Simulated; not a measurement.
# HfO2 (cubic fluorite): molecular dynamics, part 4 of 4

Aim: for HfO2 (cubic fluorite), 5 runs in a chain (molecular dynamics).

DFT PBE, scalar-relativistic, plane waves, PAW.

## 22. Molecular dynamics

It takes the final geometry of step 17.

input.yaml

```yaml
crystal:
  lattice:
    - [0.0, 5.2788126455, 5.2788126455]
    - [5.2788126455, 0.0, 5.2788126455]
    - [5.2788126455, 5.2788126455, 0.0]
  atoms:
    - { symbol: Hf, position: [-0.0277933016, -0.1452761622, 0.069531484] }
    - { symbol: Hf, position: [-0.0454341228, -0.0892121011, 0.5688879579] }
    - { symbol: Hf, position: [-0.0431230911, 0.4090394868, 0.0762997912] }
    - { symbol: Hf, position: [-0.0503876369, 0.3486331445, 0.658175895] }
    - { symbol: Hf, position: [0.4772974495, -0.0947473708, 0.0764628296] }
    - { symbol: Hf, position: [0.5382196015, -0.1739958878, 0.5779954579] }
    - { symbol: Hf, position: [0.465762442, 0.3907480876, 0.0429333907] }
    - { symbol: Hf, position: [0.4274723352, 0.3849916599, 0.514123811] }
    - { symbol: O, position: [0.0933003178, 0.070930179, 0.2731265016] }
    - { symbol: O, position: [-0.0037138767, -0.0046505027, 0.7430379655] }
    - { symbol: O, position: [0.1100416376, 0.4372570768, 0.2127416917] }
    - { symbol: O, position: [0.0757146935, 0.5355449228, 0.7045565581] }
    - { symbol: O, position: [0.61257539, 0.0248150382, 0.1510936847] }
    - { symbol: O, position: [0.6205231938, -0.112755616, 0.7473917734] }
    - { symbol: O, position: [0.6140048343, 0.464645325, 0.1789093958] }
    - { symbol: O, position: [0.6566913201, 0.5679619229, 0.7834396337] }
    - { symbol: O, position: [0.3067212511, 0.1965447752, 0.5369563125] }
    - { symbol: O, position: [0.3829640565, 0.2348672054, 0.8902835624] }
    - { symbol: O, position: [0.3434958269, 0.7064492151, 0.4790684607] }
    - { symbol: O, position: [0.2852672572, 0.7619897378, 1.0489732778] }
    - { symbol: O, position: [0.727538338, 0.3701033354, 0.4820327199] }
    - { symbol: O, position: [0.9254039725, 0.2359952178, 0.9457269329] }
    - { symbol: O, position: [0.8532683807, 0.7304413551, 0.4283722881] }
    - { symbol: O, position: [0.8434934635, 0.7386940194, 1.0100507024] }
scf:
  occupations: { method: gaussian, width: 0.05 }
output:
  forces: true
  stress: true
hamiltonian:
  xc: pbe
basis:
  ecutwfc: 440
kpoints:
  mp_grid: { grid: [2, 2, 2] }
md:
  timestep: 2.0
  n_steps: 300
  ensemble: npt_langevin
  temperature: 2800
  pressure: 0.0
  fix_cell: [shape]
  initial_velocities: maxwell_boltzmann
  seed: 5
```

Command:

```console
dft run input.yaml --threads 8 --pin off --max-ram 10240MiB --backend cpu --events-out ev --progress --plain --runs-dir out
```

Output, shortened:

```text
Warning: md: disabling space-group detection — thermal motion breaks the input geometry's symmetry, so no spatial operation reduces the k-mesh or symmetrises the density; time reversal is kept, so that k and −k are solved as one point where they differ and the mesh holds both, and exact [...]
Warning: RAYON_NUM_THREADS=8 ignored (pool sized by the plan → 8); use --threads N
[...]
Pseudopotentials: kind: paw
Pseudopotential: Hf, paw, valence charge 26, recommended cutoff 420 eV (normal), Hf.paw
Pseudopotential: O, paw, valence charge 6, recommended cutoff 420 eV (normal), O.paw
[...]
md step    47: t =    94.00 fs  T =  2337.8 K  F+E_penalty+E_count = -134882.38447927 eV  E_kin = 7.252456 eV  conserved = -134874.63436214 eV  P_inst = 0.1097 GPa  V = 303.4538 Å³  selection 1  (8 SCF iters)
[...]
md step    61: t =   122.00 fs  T =  2043.7 K  F+E_penalty+E_count = -134881.44249746 eV  E_kin = 6.339929 eV  conserved = -134874.63282723 eV  P_inst = -2.8526 GPa  V = 307.0797 Å³  selection 1  (7 SCF iters)
md step    63: t =   126.00 fs  T =  1943.1 K  F+E_penalty+E_count = -134880.78589300 eV  E_kin = 6.027841 eV  conserved = -134874.62988772 eV  P_inst = -2.1180 GPa  V = 307.5816 Å³  selection 1  (8 SCF iters)
```

## 23. The log goes on

The log, continued, shortened:

```text
md step    65: t =   130.00 fs  T =  2201.7 K  F+E_penalty+E_count = -134881.04886617 eV  E_kin = 6.830179 eV  conserved = -134874.64681889 eV  P_inst = -2.1262 GPa  V = 308.1301 Å³  selection 1  (8 SCF iters)
[...]
md step    99: t =   198.00 fs  T =  2366.0 K  F+E_penalty+E_count = -134883.01261680 eV  E_kin = 7.339747 eV  conserved = -134874.65004469 eV  P_inst = -0.8095 GPa  V = 311.6040 Å³  selection 1  (8 SCF iters)
[...]
md step   201: t =   402.00 fs  T =  3163.1 K  F+E_penalty+E_count = -134880.04253393 eV  E_kin = 9.812788 eV  conserved = -134874.67243007 eV  P_inst = -1.2229 GPa  V = 316.9424 Å³  selection 1  (8 SCF iters)
md step   203: t =   406.00 fs  T =  3128.3 K  F+E_penalty+E_count = -134880.20317573 eV  E_kin = 9.704745 eV  conserved = -134874.66605701 eV  P_inst = -1.5975 GPa  V = 317.5890 Å³  selection 1  (8 SCF iters)
```

## 24. The log goes on

The log, continued, shortened:

```text
md step   205: t =   410.00 fs  T =  3373.1 K  F+E_penalty+E_count = -134880.64893059 eV  E_kin = 10.464080 eV  conserved = -134874.66586788 eV  P_inst = -2.2234 GPa  V = 318.0113 Å³  selection 1  (9 SCF iters)
[...]
md step   229: t =   458.00 fs  T =  2573.7 K  F+E_penalty+E_count = -134879.50565103 eV  E_kin = 7.984228 eV  conserved = -134874.66473076 eV  P_inst = -7.1678 GPa  V = 319.3250 Å³  selection 1  (8 SCF iters)
[...]
  final state: T = 3411.5 K   F+E_penalty+E_count = -134883.11382413 eV   E_kin = 10.583345 eV
  conserved energy: peak-to-peak 6.628e-2 eV (2.762e-3 eV/atom) over 600.0 fs
  cell: V = 311.7900 Å³ at the end; means of 301 rows, the approach among them: V = 309.3039 Å³, P_inst = -1.3400 GPa
  mean static stress (GPa): xx -4.3081  yy -4.6793  zz -4.2554  yz -0.7906  xz 0.2737  xy -1.2733
  the result is of one more SCF, on plane waves selected at the last cell: its energy does not rank with the rows'
```

Run time: 43 min. Hardware: 8 threads of Arm Neoverse N1, shared host; peak memory 2.6 GiB.

## 25. Frames and traces

The trajectory, every 12 steps (energies from step 0); msd is the mean square displacement from the start, the centre of mass held:

| time (fs) | T (K) | potential energy change (meV/atom) | conserved energy change (meV/atom) | volume (Å³/atom) | pressure (GPa) | msd O (Å²) | msd Hf (Å²) |
| --- | --- | --- | --- | --- | --- | --- | --- |
| 0.0 | 2683 | 0.0 | 0.00 | 12.26 | 4.4 | 0.000 | 0.000 |
| 24.0 | 2406 | -2.8 | 0.03 | 12.33 | 1.6 | 0.189 | 0.015 |
| 48.0 | 2986 | -18.0 | -0.29 | 12.43 | -2.5 | 0.311 | 0.061 |
| 72.0 | 2588 | 50.6 | 0.30 | 12.56 | -0.2 | 0.388 | 0.134 |
| 96.0 | 2311 | -47.5 | 0.06 | 12.66 | -1.0 | 0.478 | 0.187 |
| 120.0 | 2277 | -15.0 | 0.02 | 12.79 | -3.4 | 0.567 | 0.216 |
| 144.0 | 2066 | 1.2 | 0.00 | 12.90 | -3.4 | 0.495 | 0.231 |
| 168.0 | 2250 | -24.6 | 0.32 | 13.07 | -10.1 | 0.471 | 0.198 |
| 192.0 | 2039 | -9.7 | 0.43 | 13.02 | -0.9 | 0.411 | 0.202 |
| 216.0 | 3165 | -20.0 | -0.30 | 12.91 | -3.2 | 0.372 | 0.228 |
| 240.0 | 2657 | 99.3 | -0.41 | 12.79 | -1.1 | 0.533 | 0.257 |
| 264.0 | 3063 | 0.0 | -0.29 | 12.63 | 8.9 | 0.581 | 0.278 |
| 288.0 | 3357 | 7.1 | -0.78 | 12.56 | 5.5 | 0.749 | 0.293 |
| 312.0 | 2245 | 127.2 | -0.10 | 12.64 | 3.4 | 0.784 | 0.286 |
| 336.0 | 3778 | 37.6 | -1.42 | 12.74 | 3.2 | 0.799 | 0.245 |
| 360.0 | 3494 | 16.3 | -1.43 | 12.91 | -1.4 | 0.827 | 0.242 |
| 384.0 | 3953 | 46.4 | -1.43 | 13.06 | -0.3 | 0.673 | 0.247 |
| 408.0 | 3142 | 51.2 | -0.93 | 13.24 | -1.9 | 0.547 | 0.239 |
| 432.0 | 3112 | 38.8 | -1.08 | 13.35 | -3.6 | 0.517 | 0.248 |
| 456.0 | 2907 | 77.3 | -1.19 | 13.31 | -7.0 | 0.528 | 0.271 |
| 480.0 | 2855 | 29.3 | -1.13 | 13.27 | -4.7 | 0.402 | 0.293 |
| 504.0 | 1936 | 111.8 | -0.23 | 13.22 | 0.6 | 0.372 | 0.317 |
| 528.0 | 2918 | 9.0 | -0.92 | 13.07 | -1.9 | 0.380 | 0.325 |
| 552.0 | 2726 | 2.5 | -1.46 | 13.06 | -1.7 | 0.513 | 0.360 |
| 576.0 | 2917 | 8.3 | -1.00 | 13.04 | -7.6 | 0.574 | 0.312 |
| 600.0 | 3412 | -63.2 | -0.99 | 12.99 | 1.2 | 0.670 | 0.244 |

time (fs), T (K) and a bar:
```
      0.0       2683 ##########
     26.0       2541 #######
     52.0       3150 ###################
     78.0       2790 ############
    104.0       2575 ########
    130.0       2202 
    156.0       2880 ##############
    182.0       3105 ##################
    208.0       3122 ###################
    234.0       2861 #############
    260.0       3324 #######################
    286.0       3279 ######################
    314.0       2457 #####
    340.0       3228 #####################
    366.0       3302 ######################
    392.0       3356 ########################
    418.0       3672 ##############################
    444.0       2612 ########
    470.0       2856 #############
    496.0       3147 ###################
    522.0       2837 #############
    548.0       2844 #############
    574.0       2851 #############
    600.0       3412 #########################
```

Pair distribution over the second half of the run:

```
r (Å)  g O–O  g Hf–O
 0.68   0.00    0.00
 0.84   0.00    0.00
 1.00   0.00    0.00
 1.16   0.00    0.00
 1.32   0.00    0.00
 1.48   0.00    0.00
 1.64   0.00    0.02
 1.80   0.00    0.82
 1.96   0.00    2.97
 2.12   0.08    3.55
 2.28   0.52    2.45
 2.44   1.14    1.51
 2.60   1.95    1.04
 2.76   1.93    0.67
 2.92   1.74    0.51
```

First peaks of g(r) (not always the tallest), and, where a minimum follows, the mean number of second-named atoms round a first-named one up to the next minimum:

```
pair  peak (Å)  height  minimum (Å)  neighbours
 O–O      2.68     2.0            -           -
Hf–O      2.12     3.5            -           -
```

## 26. Snapshots as a file

Positions (Å) and forces (eV/Å):

```xyz
24
Lattice="0.000 5.377 5.377 5.377 0.000 5.377 5.377 5.377 0.000" Properties=species:S:1:pos:R:3:forces:R:3 pbc="T T T" time_fs=150.0 T=2853 dE=-1.9637
Hf   -0.555    0.615   -1.088    1.364   -1.240    2.021
Hf    2.523    2.927   -1.135   -1.146    0.114   -0.165
Hf    2.394    0.335    1.708    0.040   -1.296   -1.393
Hf    4.803    3.050    1.384    4.836    4.554    2.493
Hf    0.165    2.669    1.865   -2.086    1.785    0.334
Hf    2.510    5.539    2.113   -1.004    0.187   -1.916
Hf    2.359    2.913    4.711   -0.854   -0.850    0.694
Hf    5.213    5.358    4.597    0.126   -0.123   -1.578
O     1.135    1.690    0.553    1.980   -0.818   -0.249
O     3.806    4.495    0.144   -2.131   -0.890   -1.327
O     3.805    1.828    3.117   -0.624    1.860   -0.143
O     6.200    3.712    3.221    2.481   -0.277    1.113
O     1.516    3.793    2.785    1.751    0.887    1.719
O     3.976    7.541    3.042   -1.721   -0.975    1.803
O     3.209    4.595    5.249    2.128    1.626    0.387
O     6.572    7.130    5.983   -0.658    0.289    0.927
O     4.244    4.779    2.592   -1.261    0.629    1.262
O     6.613    6.552    3.560   -0.151   -0.016   -2.673
O     6.334    4.338    5.798   -0.067   -0.038    0.642
O     9.340    7.483    5.918   -0.588   -1.360   -2.453
O     3.800    7.143    5.861   -2.466   -2.907   -2.021
O     6.199    9.913    5.855    0.832   -1.308    0.283
O     6.836    6.458    8.911   -0.399    0.080   -0.153
O     9.328   10.135    8.106   -0.381    0.088    0.394
24
Lattice="0.000 5.327 5.327 5.327 0.000 5.327 5.327 5.327 0.000" Properties=species:S:1:pos:R:3:forces:R:3 pbc="T T T" time_fs=300.0 T=3261 dE=1.3701
Hf   -0.794   -0.062   -1.488    3.498    3.949    4.603
Hf    2.285    2.873   -0.672   -1.903   -1.033    0.817
Hf    2.883    0.439    1.453   -1.779   -2.046   -2.027
Hf    4.781    3.071    1.901    3.561   -1.449   -0.781
Hf   -0.513    2.533    1.821    3.364    0.314   -2.748
Hf    2.345    5.792    2.014   -3.814   -1.357   -1.566
Hf    2.092    2.853    4.489    0.517    0.198    2.289
Hf    5.272    5.501    4.388   -1.330   -3.270    0.198
O     1.327    1.151    0.759   -0.375    1.392   -1.169
O     3.450    4.294    0.017    1.221    1.265    0.301
O     3.150    1.615    3.193    1.918   -1.091   -2.704
O     5.903    3.353    3.553    1.505    4.015    2.527
O     1.055    4.506    4.103   -0.869   -0.774   -1.668
O     3.407    7.039    3.243   -0.916   -1.229   -0.884
O     3.676    4.726    5.143   -1.851   -1.390    2.273
O     6.765    6.207    5.345    2.353    1.132    2.651
O     3.731    4.467    2.674   -0.597    0.909    0.104
O     5.965    6.823    3.238   -0.195    3.344   -2.722
O     6.414    3.824    6.544   -0.652   -0.191    0.082
O     9.700    7.251    5.254   -2.013   -0.638    2.924
O     3.899    7.176    5.718    1.009   -0.137    1.230
O     6.835    8.792    6.399   -1.022   -0.697   -0.429
O     5.954    6.635    8.094   -0.992   -2.434   -1.332
O     8.943    9.297    8.122   -0.635    1.220   -1.968
24
Lattice="0.000 5.427 5.427 5.427 0.000 5.427 5.427 5.427 0.000" Properties=species:S:1:pos:R:3:forces:R:3 pbc="T T T" time_fs=450.0 T=2992 dE=1.2369
Hf   -0.325    0.157   -0.611   -2.717    3.324   -0.587
Hf    2.709    2.690   -0.510   -3.009    0.887   -0.974
Hf    2.430   -0.051    1.543   -1.235   -0.416   -0.162
Hf    5.217    2.900    2.063   -0.366    0.369   -0.486
Hf   -0.382    3.359    1.638   -1.554   -2.124    2.201
Hf    1.886    5.733    1.905    4.324    2.506   -2.915
Hf    2.136    2.801    4.198   -1.078    0.710    1.943
Hf    4.924    5.757    3.929   -1.457   -2.998    1.642
O     1.346    1.302    0.273    0.031    0.963    0.914
O     3.287    4.610    0.441    0.100   -1.170   -2.117
O     3.537    1.671    3.520   -0.621    0.740   -0.263
O     6.797    4.492    3.276   -1.811   -0.088   -2.350
O     0.996    4.479    3.030   -0.747   -3.558    2.264
O     2.940    6.663    3.459    2.716    1.695    2.503
O     3.036    4.299    5.268    1.147    0.545    2.893
O     6.714    7.306    6.030    0.158   -0.559   -0.182
O     3.897    4.428    2.913    1.273   -1.883   -0.865
O     5.883    7.151    3.140    2.396    3.531   -0.434
O     6.087    4.496    5.933   -0.570    0.330   -1.648
O     9.577    6.954    6.791    0.766    1.017   -2.766
O     3.894    7.172    6.114    1.012   -0.663    0.632
O     5.905    9.583    5.674    0.815   -1.206    2.233
O     6.082    7.014    8.667   -1.341    0.121   -0.815
O     9.284   10.172    8.169    1.768   -2.073   -0.657
24
Lattice="0.000 5.382 5.382 5.382 0.000 5.382 5.382 5.382 0.000" Properties=species:S:1:pos:R:3:forces:R:3 pbc="T T T" time_fs=600.0 T=3412 dE=-1.5174
Hf   -0.258    0.451   -1.036    1.601   -1.235   -0.538
Hf    2.612    2.529   -0.883    0.734    1.236   -1.564
Hf    2.330    0.073    1.848    0.263    1.206   -1.671
Hf    4.942    2.759    1.713   -0.179    0.664   -0.503
Hf   -0.328    3.100    1.820   -0.237   -2.893   -1.746
Hf    2.236    5.506    1.258   -0.242    3.509    0.273
Hf    2.346    3.272    4.178   -3.665   -3.018    0.938
Hf    4.970    5.474    3.868    1.251    2.245    1.724
O     1.705    1.315    0.226   -1.349   -0.576    0.624
O     3.134    3.883    0.830    2.099   -1.498   -0.664
O     3.540    1.255    3.041    1.082    0.002   -1.680
O     6.333    4.489    2.757   -0.140   -2.493   -0.995
O     0.974    4.140    2.732    3.212    2.679   -0.925
O     3.390    6.543    3.172   -1.024   -0.808   -2.163
O     3.131    4.202    5.713    3.034    1.355    2.722
O     7.495    7.014    5.206   -0.556   -0.778    2.136
O     4.079    3.696    3.398    1.774    0.758   -2.071
O     6.180    6.961    2.797   -0.900    0.302   -0.073
O     6.276    4.847    5.394   -2.380   -1.712    0.328
O     9.916    6.633    5.955   -0.654    0.345    0.415
O     4.228    7.132    5.272    2.634   -0.124    2.776
O     6.230    9.606    5.184   -3.277    0.643    1.187
O     6.239    7.132    8.280   -0.529   -0.710    0.203
O     9.331    9.349    8.491   -2.550    0.902    1.268
```

## 27. Results

The summary covers parts 1 to 4.

```
                              quantity                             value
                                length                 300 steps of 2 fs
      temperature, first and last step                   2683 and 2329 K
              temperature, second half  mean 2567 K, from 1759 to 3218 K
         potential energy, second half      +285 meV/atom from the start
largest change of the conserved energy                     1.46 meV/atom
           volume, first and last step           11.72 and 12.76 Å³/atom
 mean square displacement, second half              O 0.445, Hf 0.115 Å²
                                length                 300 steps of 2 fs
      temperature, first and last step                   2683 and 2321 K
              temperature, second half  mean 2807 K, from 1726 to 3530 K
         potential energy, second half        -8 meV/atom from the start
largest change of the conserved energy                     2.09 meV/atom
           volume, first and last step           12.76 and 12.06 Å³/atom
 mean square displacement, second half              O 0.535, Hf 0.236 Å²
                                length                 300 steps of 2 fs
      temperature, first and last step                   2683 and 2624 K
              temperature, second half  mean 2724 K, from 2151 to 3582 K
         potential energy, second half      +101 meV/atom from the start
largest change of the conserved energy                     1.33 meV/atom
           volume, first and last step           12.06 and 12.51 Å³/atom
 mean square displacement, second half              O 0.511, Hf 0.156 Å²
                                length                 300 steps of 2 fs
      temperature, first and last step                   2683 and 2674 K
              temperature, second half  mean 2508 K, from 1781 to 3470 K
         potential energy, second half       +48 meV/atom from the start
largest change of the conserved energy                     1.03 meV/atom
           volume, first and last step           12.51 and 12.26 Å³/atom
 mean square displacement, second half              O 0.382, Hf 0.324 Å²
                                length                 300 steps of 2 fs
      temperature, first and last step                   2683 and 3412 K
              temperature, second half  mean 3001 K, from 1781 to 3953 K
         potential energy, second half       +42 meV/atom from the start
largest change of the conserved energy                     1.77 meV/atom
           volume, first and last step           12.26 and 12.99 Å³/atom
 mean square displacement, second half              O 0.580, Hf 0.281 Å²
```

Against a set 2800 K the second half averages 2567 K with a spread of 325 K (in equilibrium 24 atoms would scatter by about 467 K, over a far longer run). The conserved energy strays from its start by at most 1.46 meV/atom, 0.5 % of the mean kinetic energy, so a step of 2 fs is short enough over this time. The atom that moves most swings out by 1.45 Å (the median distance to the nearest neighbour, bonds to H left out, is 2.25 Å), and none ends a neighbour distance from its start. Against a set 2800 K the second half averages 2807 K with a spread of 424 K (in equilibrium 24 atoms would scatter by about 467 K, over a far longer run). The conserved energy strays from its start by at most 2.09 meV/atom, 0.6 % of the mean kinetic energy, which is good for a step of 2 fs. The atom that moves most swings out by 1.80 Å (the median distance to the nearest neighbour, bonds to H left out, is 2.06 Å), and none ends a neighbour distance from its start. Against a set 2800 K the second half averages 2724 K with a spread of 292 K (in equilibrium 24 atoms would scatter by about 467 K, over a far longer run). The runs treat Hf without spin-orbit coupling.
